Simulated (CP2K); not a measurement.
**CH4Cl2SiSn (SMILES Cl[CH]1[SiH2][SnH]1[Cl]): PM3**

Aim: the energy difference between two shapes of CH4Cl2SiSn at PM3, from 2 runs. 

Program for the calculation: CP2K 2026.2.

3 further runs of the same task are left out: 3 set aside as unsound or not needed.

### 1 Starting point

CH4Cl2SiSn has 9 atoms, charge 0, and is taken as a singlet. As SMILES, `Cl[CH]1[SiH2][SnH]1[Cl]`. Geometry: a rough force-field guess.

Bond lengths: Cl1–C2 1.749 Å, C2–Si3 1.797 Å, C2–Sn4 2.182 Å, Si3–Sn4 2.566 Å, Sn4–Cl5 2.304 Å, C2–H6 1.125 Å, Si3–H7 1.524 Å, Si3–H8 1.438 Å, Sn4–H9 1.761 Å. Some angles: Cl1–C2–Si3 109.6°, Cl1–C2–Sn4 113.3°, Si3–C2–Sn4 79.7°, C2–Si3–Sn4 56.8°, C2–Sn4–Si3 43.5°, C2–Sn4–Cl5 108.8°, Si3–Sn4–Cl5 117.0°, Cl1–C2–H6 118.3°, Si3–C2–H6 115.7°, Sn4–C2–H6 114.1°.

### 2 Energy and gradient at PM3

qs.inp reads:

```
&GLOBAL
  PROJECT_NAME qs
  RUN_TYPE ENERGY_FORCE
  PRINT_LEVEL MEDIUM
&END GLOBAL

&FORCE_EVAL
  METHOD Quickstep
  &DFT
    &QS
      METHOD PM3
      EPS_DEFAULT 1.0E-10
      &SE
        &COULOMB
          CUTOFF [angstrom] 50
          RC_RANGE [angstrom] 0
        &END COULOMB
        &EXCHANGE
          CUTOFF [angstrom] 50
          RC_RANGE [angstrom] 0
        &END EXCHANGE
      &END SE
    &END QS
    &POISSON
      PERIODIC NONE
      POISSON_SOLVER ANALYTIC
    &END POISSON
    &SCF
      SCF_GUESS ATOMIC
      EPS_SCF 1.0E-07
      MAX_SCF 30
      &OT
        MINIMIZER DIIS
        PRECONDITIONER FULL_ALL
      &END OT
      &OUTER_SCF
        EPS_SCF 1.0E-07
        MAX_SCF 10
      &END OUTER_SCF
    &END SCF
    &PRINT
      &MOMENTS
        PERIODIC F
        REFERENCE COM
        MAX_MOMENT 1
      &END MOMENTS
      &MO_CUBES
        NLUMO 1
        NHOMO -1
        WRITE_CUBE F
      &END MO_CUBES
      &HIRSHFELD OFF
      &END HIRSHFELD
    &END PRINT
  &END DFT
  &SUBSYS
    &CELL
      ABC 19.9 20.5 20.4
      PERIODIC NONE
    &END CELL
    &COORD
      Cl    -2.277400    -0.494300     0.231400
      C     -0.740800     0.312700     0.446900
      Si     0.498100    -0.879300     0.968800
      Sn     0.521400     0.255200    -1.332200
      Cl     1.659000     2.251500    -1.501600
      H     -0.726700     1.299700     0.987600
      H      1.619900    -0.325000     1.839200
      H      0.170100    -2.278300     0.926300
      H     -0.635100    -0.188600    -2.583500
    &END COORD
    &TOPOLOGY
      &CENTER_COORDINATES
      &END CENTER_COORDINATES
    &END TOPOLOGY
  &END SUBSYS
  &PRINT
    &FORCES ON
    &END FORCES
  &END PRINT
&END FORCE_EVAL
```

Command:

```sh
$ OMP_NUM_THREADS=1 cp2k.psmp qs.inp > qs.out
```

Log:

```text
CP2K| version string:                                       CP2K version 2026.2
[...]
 GLOBAL| Method name                                                        CP2K
[...]
 GLOBAL| Run type                                                   ENERGY_FORCE
[...]
                             - Atoms:                                          9
[...]
                             - Spherical basis functions:                     24
[...]
 Number of electrons:                                                         30
[...]
     1 OT DIIS     0.15E+00    0.0     0.27892557       -31.5808783901 -3.16E+01
[...]
    18 OT DIIS     0.15E+00    0.0     0.00000010       -35.5293328642 -2.58E-12
  *** SCF run converged in    18 steps ***
  Core-core repulsion energy [eV]:                           1670.58806577121413
  Core Hamiltonian energy [eV]:                             -1430.29010345288361
  Two-electron integral energy [eV]:                        -2414.20055410645818
  Electronic energy [eV]:                                   -2637.39038050611316
  Total energy [eV]:                                         -966.80231473489869
  Atomic reference energy [eV]:                               967.38238023535826
  Heat of formation [kcal/mol]:                                13.37662927880825
[...]
 SE_DIPOLE| Moment [Debye]          1.03681542       2.04917904      -3.59766283
 SE_DIPOLE| Derivative [a.u.]       0.00000000       0.00000000       0.00000000
 *** WARNING in qs_scf_post_se.F:140 :: Printing of MO cube files not ***
 *** implemented for Semi-Empirical method.                           ***
 ENERGY| Total FORCE_EVAL ( QS ) energy [hartree]            -35.529332864193378
 FORCES| Atomic forces [hartree/bohr]
 FORCES|   Atom     x               y               z               |f|
 FORCES|      1  9.83944775E-03  1.37995664E-02  3.54130613E-03   1.73142604E-02
 FORCES|      2 -1.13905919E-02  7.31833324E-03  1.80554635E-02   2.25677501E-02
 FORCES|      3  1.40062289E-02  1.19788305E-02  2.95043913E-03   1.86647239E-02
 FORCES|      4 -1.98469863E-02 -1.83497605E-02 -1.97560240E-02   3.34800994E-02
 FORCES|      5  6.67587708E-03  1.23195936E-02 -3.26026571E-03   1.43864191E-02
 FORCES|      6 -1.13157711E-02 -1.41248082E-02 -9.87204748E-03   2.06158726E-02
 FORCES|      7 -6.31919244E-03 -7.59840455E-03 -4.27675888E-03   1.07684080E-02
 FORCES|      8  3.47581752E-04 -1.11206756E-02  2.02642178E-03   1.13091390E-02
 FORCES|      9  1.80034062E-02  5.77732513E-03  1.05914655E-02   2.16720849E-02
 FORCES| Sum    -4.30211422E-16  2.77555756E-17 -5.55111512E-17
 FORCES| Total atomic force                                       4.34665075E-16
[...]
```

Wall time 0.72 s (1 thread of Arm Neoverse V1, shared host).

### 3 The distorted shape

gas.inp reads:

```
&GLOBAL
   PROJECT gas
   RUN_TYPE ENERGY_FORCE
   PRINT_LEVEL MEDIUM
&END GLOBAL

&FORCE_EVAL
   METHOD Quickstep
   &DFT
      CHARGE 0
      MULTIPLICITY 1
      &QS
         METHOD PM3
         EPS_DEFAULT 1.0E-10
         &SE
            &COULOMB
               CUTOFF [angstrom] 50
               RC_RANGE [angstrom] 0
            &END COULOMB
            &EXCHANGE
               CUTOFF [angstrom] 50
               RC_RANGE [angstrom] 0
            &END EXCHANGE
         &END SE
      &END QS
      &POISSON
         PERIODIC NONE
         POISSON_SOLVER ANALYTIC
      &END POISSON
      &SCF
         SCF_GUESS ATOMIC
         EPS_SCF 1.0E-07
         MAX_SCF 30
         &OT ON
            MINIMIZER DIIS
            PRECONDITIONER FULL_ALL
         &END OT
         &OUTER_SCF
            EPS_SCF 1.0E-07
            MAX_SCF 10
         &END OUTER_SCF
      &END SCF
      &PRINT
         &MOMENTS
            PERIODIC F
            REFERENCE COM
            MAX_MOMENT 1
         &END MOMENTS
         &MO_CUBES
            NLUMO 1
            NHOMO -1
            WRITE_CUBE F
         &END MO_CUBES
         &HIRSHFELD OFF
         &END HIRSHFELD
      &END PRINT
   &END DFT
   &SUBSYS
      &CELL
         ABC [angstrom] 19.9 20.6 20.4
         PERIODIC NONE
      &END CELL
      &COORD
         Cl    -2.197417    -0.319668     0.248166
         C     -0.759903     0.328811     0.533290
         Si     0.554903    -0.841589     0.938195
         Sn     0.485307     0.243616    -1.112436
         Cl     1.625968     2.258637    -1.504567
         H     -0.711995     1.344113     0.886229
         H      1.677287    -0.275904     1.846783
         H      0.201222    -2.306923     1.043914
         H     -0.826226    -0.099411    -2.511537
      &END COORD
      &TOPOLOGY
         &CENTER_COORDINATES
         &END CENTER_COORDINATES
      &END TOPOLOGY
   &END SUBSYS
   &PRINT
      &FORCES ON
      &END FORCES
   &END PRINT
&END FORCE_EVAL
```

Command:

```sh
$ OMP_NUM_THREADS=1 cp2k.psmp gas.inp > gas.out
```

Log:

```text
CP2K| version string:                                       CP2K version 2026.2
[...]
 GLOBAL| Method name                                                        CP2K
[...]
 GLOBAL| Run type                                                   ENERGY_FORCE
[...]
                             - Atoms:                                          9
[...]
                             - Spherical basis functions:                     24
[...]
 Number of electrons:                                                         30
[...]
     1 OT DIIS     0.15E+00    0.0     0.28251632       -31.4749307078 -3.15E+01
[...]
    17 OT DIIS     0.15E+00    0.0     0.00000006       -35.4974086873 -2.70E-12
  *** SCF run converged in    17 steps ***
  Core-core repulsion energy [eV]:                           1707.60921019378202
  Core Hamiltonian energy [eV]:                             -1429.16861363245243
  Two-electron integral energy [eV]:                        -2488.74842052860777
  Electronic energy [eV]:                                   -2673.54282389675609
  Total energy [eV]:                                         -965.93361370297418
  Atomic reference energy [eV]:                               967.38238023535826
  Heat of formation [kcal/mol]:                                33.40935256431164
[...]
 SE_DIPOLE| Moment [Debye]          1.57292804       2.00274967      -2.97035582
 SE_DIPOLE| Derivative [a.u.]       0.00000000       0.00000000       0.00000000
 *** WARNING in qs_scf_post_se.F:140 :: Printing of MO cube files not ***
 *** implemented for Semi-Empirical method.                           ***
 ENERGY| Total FORCE_EVAL ( QS ) energy [hartree]            -35.497408687292825
 FORCES| Atomic forces [hartree/bohr]
 FORCES|   Atom     x               y               z               |f|
 FORCES|      1 -3.95371353E-02 -1.26053889E-02 -3.20072692E-04   4.14991969E-02
 FORCES|      2  1.05031017E-02  7.83951421E-03  1.96451842E-02   2.36158080E-02
 FORCES|      3  1.71136565E-02 -1.87025377E-02  4.41578594E-02   5.09173713E-02
 FORCES|      4 -1.79288195E-02 -9.00904488E-04 -1.03841315E-01   1.05381559E-01
 FORCES|      5  3.95248692E-03  4.93131015E-03 -2.10235941E-03   6.66032189E-03
 FORCES|      6 -7.29271379E-03  1.57813117E-02  1.76215609E-02   2.47538458E-02
 FORCES|      7 -1.08455147E-02 -9.48343285E-03 -8.76284325E-03   1.68626246E-02
 FORCES|      8  3.61451238E-03  5.97315834E-03  1.44956188E-04   6.98314633E-03
 FORCES|      9  4.04204257E-02  7.16696954E-03  3.34570300E-02   5.29579939E-02
 FORCES| Sum     1.55431223E-15 -4.71844785E-16  9.71445147E-17
 FORCES| Total atomic force                                       1.62725569E-15
[...]
```

Run time: 0.72 s. Hardware: 1 thread of Arm Neoverse V1, shared host.

### 4 Outcome

At PM3:

| quantity | value |
| --- | --- |
| first shape: total energy | -35.52933 Eh |
| first shape: dipole moment | 4.27 D |
| first shape: heat of formation at this unrelaxed shape | 13.4 kcal/mol |
| first shape: largest force on an atom | 1.722 eV/Å |
| distorted shape: total energy | -35.49741 Eh |
| distorted shape: dipole moment | 3.91 D |
| distorted shape: heat of formation at this unrelaxed shape | 33.4 kcal/mol |
| distorted shape: largest force on an atom | 5.419 eV/Å |
| energy change with the atoms displaced | 0.869 eV |

In words: With the atoms displaced the energy rises by 0.87 eV (83.8 kJ/mol). The first shape isn't relaxed at this level, so the change isn't measured from a minimum. The largest force (first shape) is 1.72 eV/Å: the shape isn't a stationary point for this species at this level.
